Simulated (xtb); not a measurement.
# GFN2-xTB run of [C2H5SeSi2]− (SMILES C#C[SiH2][Se][SiH2-])

Wanted: a structure relaxation of [C2H5SeSi2]−. 

The calculation is run with xtb 6.7.1.

4 further runs of the same task are left out: 4 set aside as unsound or not needed.

**1. The molecule**

[C2H5SeSi2]− has 10 atoms, charge -1, and is taken as a singlet. As SMILES, `C#C[SiH2][Se][SiH2-]`. All atoms were displaced at random from a relaxed shape. The run starts from this shape.

Bond lengths: C1–C2 1.274 Å, C2–Si3 1.799 Å, Si3–Se4 2.274 Å, Se4–Si5 2.373 Å, C1–H6 1.138 Å, Si3–H7 1.406 Å, Si3–H8 1.502 Å, Si5–H9 1.445 Å, Si5–H10 1.493 Å. Some angles: C1–C2–Si3 174.5°, C2–Si3–Se4 112.5°, Si3–Se4–Si5 131.3°, C2–C1–H6 174.3°, C2–Si3–H7 107.9°, C2–Si3–H8 109.6°, Se4–Si3–H7 112.0°, Se4–Si3–H8 106.4°, Se4–Si5–H9 99.0°, Se4–Si5–H10 96.4°.

**2. A geometry optimisation at GFN2-xTB**

xcontrol reads:

```
$chrg -1
$spin 0
$end
```

mol.xyz reads:

```xyz
10

C     -1.598300     1.999690     0.818660
C     -1.030700     0.889110     1.077040
Si    -0.279130    -0.731410     1.286080
Se     0.201560    -1.730070    -0.699190
Si     1.486100    -0.991120    -2.552910
H     -2.017290     3.042450     0.639140
H      0.864900    -0.577810     2.088010
H     -1.238230    -1.642900     1.996690
H      0.932430     0.335540    -2.696920
H      2.648390    -0.488640    -1.761820
```

Started as:

```bash
$ xtb mol.xyz --input xcontrol --opt lax | tee mol.out
```

The log of the run:

```text
* xtb version 6.7.1
   ID    Z sym.   atoms
    1    6 C      1, 2
    2   14 Si     3, 5
    3   34 Se     4
    4    1 H      6-10

           -------------------------------------------------
          |                Calculation Setup                |
           -------------------------------------------------

          program call               : xtb mol.xyz --input xcontrol --opt lax
          coordinate file            : mol.xyz
          omp threads                :                     1

           -------------------------------------------------
          |                 G F N 2 - x T B                 |
           -------------------------------------------------

      * Hamiltonian:
        H0-scaling (s, p, d)           1.850000    2.230000    2.230000
        zeta-weighting                 0.500000
      * Dispersion:
        s8                             2.700000
        a1                             0.520000
        a2                             5.000000
        s9                             5.000000
      * Repulsion:
        kExp                           1.500000    1.000000
        rExp                           1.000000
      * Coulomb:
        alpha                          2.000000
        third order                    shell-resolved
        anisotropic                    true
        a3                             3.000000
        a5                             4.000000
        cn-shift                       1.200000
        cn-exp                         4.000000
        max-rad                        5.000000

          ...................................................
          :                      SETUP                      :
          :.................................................:
          :  # basis functions                  43          :
          :  # atomic orbitals                  40          :
          :  # shells                           18          :
          :  # electrons                        28          :
          :  max. iterations                   250          :
          :  Hamiltonian                  GFN2-xTB          :
          :  restarted?                      false          :
          :  GBSA solvation                  false          :
          :  PC potential                    false          :
          :  electronic temp.          300.0000000     K    :
          :  accuracy                    1.0000000          :
          :  -> integral cutoff          0.2500000E+02      :
          :  -> integral neglect         0.1000000E-07      :
          :  -> SCF convergence          0.1000000E-05 Eh   :
          :  -> wf. convergence          0.1000000E-03 e    :
          :  Broyden damping             0.4000000          :
          :  net charge                         -1          :
          :  unpaired electrons                  0          :
          ...................................................

 iter      E             dE          RMSdq      gap      omega  full diag
   1    -13.6013553 -0.136014E+02  0.144E+01    3.03       0.0  T
   2    -13.7352569 -0.133902E+00  0.739E+00    1.70       1.0  T
   3    -13.7384078 -0.315091E-02  0.409E+00    1.66       1.0  T
[... 12 lines of this table left out ...]
  16    -13.7544797 -0.562663E-09  0.278E-04    1.63     113.9  T

   *** convergence criteria satisfied after 16 iterations ***

         #    Occupation            Energy/Eh            Energy/eV
      -------------------------------------------------------------
         1        2.0000           -0.5873457             -15.9825
       ...           ...                  ...                  ...
         8        2.0000           -0.2896358              -7.8814
         9        2.0000           -0.2810973              -7.6490
        10        2.0000           -0.2507235              -6.8225
[... 8 lines of this table left out ...]
        19                         -0.0125573              -0.3417
       ...                                ...                  ...
        40                          1.3607733              37.0285
      -------------------------------------------------------------
                  HL-Gap            0.0598072 Eh            1.6274 eV
             Fermi-level           -0.1263641 Eh           -3.4385 eV

 SCC (total)                   0 d,  0 h,  0 min,  0.008 sec
 SCC setup                      ...        0 min,  0.000 sec (  0.831%)
 Dispersion                     ...        0 min,  0.000 sec (  0.451%)
 classical contributions        ...        0 min,  0.000 sec (  0.162%)
 integral evaluation            ...        0 min,  0.001 sec ( 14.357%)
 iterations                     ...        0 min,  0.005 sec ( 57.242%)
 molecular gradient             ...        0 min,  0.002 sec ( 26.092%)
 printout                       ...        0 min,  0.000 sec (  0.766%)

[... 3 lines left out ...]
         :: total energy             -13.600582525089 Eh    ::
[... 39 lines left out ...]
          :   energy convergence         0.2000000E-04 Eh   :
          :   grad. convergence          0.2500000E-02 Eh/α :
[... 26 lines left out ...]
 * total energy  :   -13.6005825 Eh     change       -0.5774758E-10 Eh
[... 16 lines left out ...]
 * total energy  :   -13.6187108 Eh     change       -0.1812827E-01 Eh
[... 16 lines left out ...]
 * total energy  :   -13.6197139 Eh     change       -0.1003099E-02 Eh
[... 16 lines left out ...]
 * total energy  :   -13.6197603 Eh     change       -0.4640157E-04 Eh
[... 16 lines left out ...]
 * total energy  :   -13.6198415 Eh     change       -0.8123422E-04 Eh
[... 16 lines left out ...]
 * total energy  :   -13.6198481 Eh     change       -0.6617187E-05 Eh
[... 16 lines left out ...]
 * total energy  :   -13.6198740 Eh     change       -0.2581498E-04 Eh
[... 16 lines left out ...]
 * total energy  :   -13.6198823 Eh     change       -0.8364997E-05 Eh
[... 4 lines left out ...]
   *** GEOMETRY OPTIMIZATION CONVERGED AFTER 8 ITERATIONS ***
[... 2 lines left out ...]
 total energy gain   :        -0.0192998 Eh      -12.1108 kcal/mol
[... 15 lines left out ...]
 final structure:
[... 32 lines left out ...]
          |                Final Singlepoint                |
[... 18 lines left out ...]
          :  -> SCF convergence          0.1000000E-05 Eh   :
          :  -> wf. convergence          0.1000000E-03 e    :
[... 10 lines left out ...]
   *** convergence criteria satisfied after 3 iterations ***
[... 16 lines left out ...]
 SCC (total)                   0 d,  0 h,  0 min,  0.005 sec
 SCC setup                      ...        0 min,  0.000 sec (  0.945%)
 Dispersion                     ...        0 min,  0.000 sec (  0.393%)
 classical contributions        ...        0 min,  0.000 sec (  0.159%)
 integral evaluation            ...        0 min,  0.001 sec ( 24.227%)
 iterations                     ...        0 min,  0.001 sec ( 24.247%)
 molecular gradient             ...        0 min,  0.002 sec ( 48.363%)
 printout                       ...        0 min,  0.000 sec (  1.492%)

         :::::::::::::::::::::::::::::::::::::::::::::::::::::
         ::                     SUMMARY                     ::
         :::::::::::::::::::::::::::::::::::::::::::::::::::::
         :: total energy             -13.619882324539 Eh    ::
         :: gradient norm              0.001013931182 Eh/a0 ::
         :: HOMO-LUMO gap              2.395367269902 eV    ::
         ::.................................................::
         :: SCC energy               -13.811872609925 Eh    ::
         :: -> isotropic ES            0.123671649132 Eh    ::
         :: -> anisotropic ES         -0.012309484042 Eh    ::
         :: -> anisotropic XC         -0.006883965020 Eh    ::
         :: -> dispersion             -0.009480407130 Eh    ::
         :: repulsion energy           0.191990285387 Eh    ::
         :: add. restraining           0.000000000000 Eh    ::
         :: total charge              -1.000000000000 e     ::
         :::::::::::::::::::::::::::::::::::::::::::::::::::::

           -------------------------------------------------
          |                Property Printout                |
           -------------------------------------------------

    * Orbital Energies and Occupations

         #    Occupation            Energy/Eh            Energy/eV
      -------------------------------------------------------------
         1        2.0000           -0.5859715             -15.9451
         2        2.0000           -0.5214721             -14.1900
         3        2.0000           -0.4724338             -12.8556
[... 21 lines of this table left out ...]
        25                          0.1286395               3.5005
       ...                                ...                  ...
        40                          1.5676511              42.6580
      -------------------------------------------------------------
                  HL-Gap            0.0880281 Eh            2.3954 eV
             Fermi-level           -0.1166062 Eh           -3.1730 eV

     #   Z          covCN         q      C6AA      α(0)
     1   6 C        1.910    -0.106    34.040     9.423
     2   6 C        1.861    -0.130    34.799     9.529
     3  14 Si       3.598     0.528    97.431    18.960
[... 6 lines of this table left out ...]
    10   1 H        0.910    -0.147     7.557     4.300

 Mol. C6AA /au·bohr⁶  :       4100.138970
 Mol. C8AA /au·bohr⁸  :     195606.034908
 Mol. α(0) /au        :        116.429366

Wiberg/Mayer (AO) data.
largest (>0.10) Wiberg bond orders for each atom

 ---------------------------------------------------------------------------
     #   Z sym  total        # sym  WBO       # sym  WBO       # sym  WBO
 ---------------------------------------------------------------------------
     1   6 C    3.973 --     2 C    2.932     6 H    0.970
     2   6 C    3.920 --     1 C    2.932     3 Si   0.887
     3  14 Si   3.866 --     4 Se   1.123     2 C    0.887     8 H    0.873
                             7 H    0.862
     4  34 Se   1.763 --     3 Si   1.123     5 Si   0.460
     5  14 Si   2.389 --     9 H    0.929    10 H    0.928     4 Se   0.460
     6   1 H    0.999 --     1 C    0.970
     7   1 H    0.976 --     3 Si   0.862
     8   1 H    0.966 --     3 Si   0.873
     9   1 H    0.979 --     5 Si   0.929
    10   1 H    0.978 --     5 Si   0.928
 ---------------------------------------------------------------------------

Topologies differ in total number of bonds
Writing topology from bond orders to xtbtopo.mol

molecular dipole:
                 x           y           z       tot (Debye)
 q only:       -0.099       2.173       0.656
   full:       -0.963       2.717       2.521       9.734
molecular quadrupole (traceless):
                xx          xy          yy          xz          yz          zz
 q only:        2.774       0.835      -8.549       0.350      -2.454       5.776
  q+dip:        6.036       1.775      -0.202      10.163     -11.427      -5.834
   full:        7.165       3.581      -2.862       8.352     -12.995      -4.302

           -------------------------------------------------
          |                Geometry Summary                 |
           -------------------------------------------------

      molecular mass/u    :      164.1915615
   center of mass at/Å    :        0.1001965      -0.9031782      -0.4024671
  moments of inertia/u·Å² :        0.1578491E+03   0.4820666E+03   0.6016940E+03
rotational constants/cm⁻¹ :        0.1067959E+00   0.3496951E-01   0.2801695E-01

 * 6 selected distances

     #   Z          #   Z                                           value/Å
     1   6 C        2   6 C                                       1.2012468 (min)
     3  14 Si       4  34 Se                                      2.2044544 (max)
     3  14 Si       7   1 H                                       1.4689655
     3  14 Si       8   1 H                                       1.4625763
     5  14 Si       9   1 H                                       1.4886357
     5  14 Si      10   1 H                                       1.4908743

 * 3 distinct bonds (by element types)

   Z      Z             #   av. dist./Å        max./Å        min./Å
   6 C    6 C           1     1.2012468     1.2012468     1.2012468
   1 H   14 Si          4     1.4777630     1.4908743     1.4625763
  14 Si  34 Se          1     2.2044544     2.2044544     2.2044544

optimized geometry written to: xtbopt.xyz

           -------------------------------------------------
          | TOTAL ENERGY              -13.619882324539 Eh   |
          | GRADIENT NORM               0.001013931182 Eh/α |
          | HOMO-LUMO GAP               2.395367269902 eV   |
           -------------------------------------------------

------------------------------------------------------------------------
------------------------------------------------------------------------
 total:
 * wall-time:     0 d,  0 h,  0 min,  0.072 sec
 *  cpu-time:     0 d,  0 h,  0 min,  0.072 sec
 * ratio c/w:     1.000 speedup
 SCF:
 * wall-time:     0 d,  0 h,  0 min,  0.008 sec
 *  cpu-time:     0 d,  0 h,  0 min,  0.008 sec
 * ratio c/w:     1.000 speedup
 ANC optimizer:
 * wall-time:     0 d,  0 h,  0 min,  0.056 sec
 *  cpu-time:     0 d,  0 h,  0 min,  0.056 sec
 * ratio c/w:     1.000 speedup
```

Standard error:

```text
normal termination of xtb
```

It also wrote xtbopt.xyz:

```text
10
 energy: -13.619882324539 gnorm: 0.001013931182 xtb: 6.7.1
C           -1.55924737435423        1.99137318106145        0.83247084836143
C           -1.06994775885074        0.92404153371259        1.08620806165577
Si          -0.31319527315550       -0.76129760731629        1.26952313934790
Se           0.15540557913833       -1.71183743226987       -0.66348109662258
Si           1.54286039207099       -0.97583820865684       -2.58683307395883
H           -1.98109137765526        2.93965470856149        0.65113227471618
H            0.89584473102369       -0.57040159124914        2.08170553844875
H           -1.28471278872217       -1.58377642458205        1.98980881879062
H            0.89777457742312        0.35980592401271       -2.71314547037150
H            2.68603929308173       -0.50688408327406       -1.75260904036773
```

It took 0.092 s on 1 thread of Intel Xeon Platinum 8488C (Sapphire Rapids), shared host.

The path in brief:

```csv
step,energy from the first frame kept (eV)
0,0.0000
1,-0.4933
2,-0.5206
3,-0.5219
4,-0.5241
5,-0.5242
6,-0.5249
7,-0.5252
```

After the run. Bond lengths: C1–C2 1.201 Å, C2–Si3 1.857 Å, Si3–Se4 2.204 Å, Se4–Si5 2.483 Å, C1–H6 1.054 Å, Si3–H7 1.469 Å, Si3–H8 1.463 Å, Si5–H9 1.489 Å, Si5–H10 1.491 Å. Some angles: C1–C2–Si3 173.5°, C2–Si3–Se4 113.0°, Si3–Se4–Si5 132.1°, C2–C1–H6 177.6°, C2–Si3–H7 105.8°, C2–Si3–H8 106.8°, Se4–Si3–H7 111.5°, Se4–Si3–H8 109.3°, Se4–Si5–H9 95.1°, Se4–Si5–H10 95.1°.

**3. Outcome**

At GFN2-xTB:

```
                      quantity          value
       total energy at the end   -13.61988 Eh
                   HOMO energy       -4.37 eV
                   LUMO energy       -1.98 eV
                 HOMO–LUMO gap        2.40 eV
             dispersion energy  -24.89 kJ/mol
mean polarisability (D4 model)    116.4 bohr³
```

In words: At the final geometry: Bond lengths: C1–C2 1.201 Å, C2–Si3 1.857 Å, Si3–Se4 2.204 Å, Se4–Si5 2.483 Å, C1–H6 1.054 Å, Si3–H7 1.469 Å, Si3–H8 1.463 Å, Si5–H9 1.489 Å, Si5–H10 1.491 Å. Some angles: C1–C2–Si3 173.5°, C2–Si3–Se4 113.0°, Si3–Se4–Si5 132.1°, C2–C1–H6 177.6°, C2–Si3–H7 105.8°, C2–Si3–H8 106.8°, Se4–Si3–H7 111.5°, Se4–Si3–H8 109.3°, Se4–Si5–H9 95.1°, Se4–Si5–H10 95.1°. The optimisation took 8 steps and changed the energy by -0.525 eV.
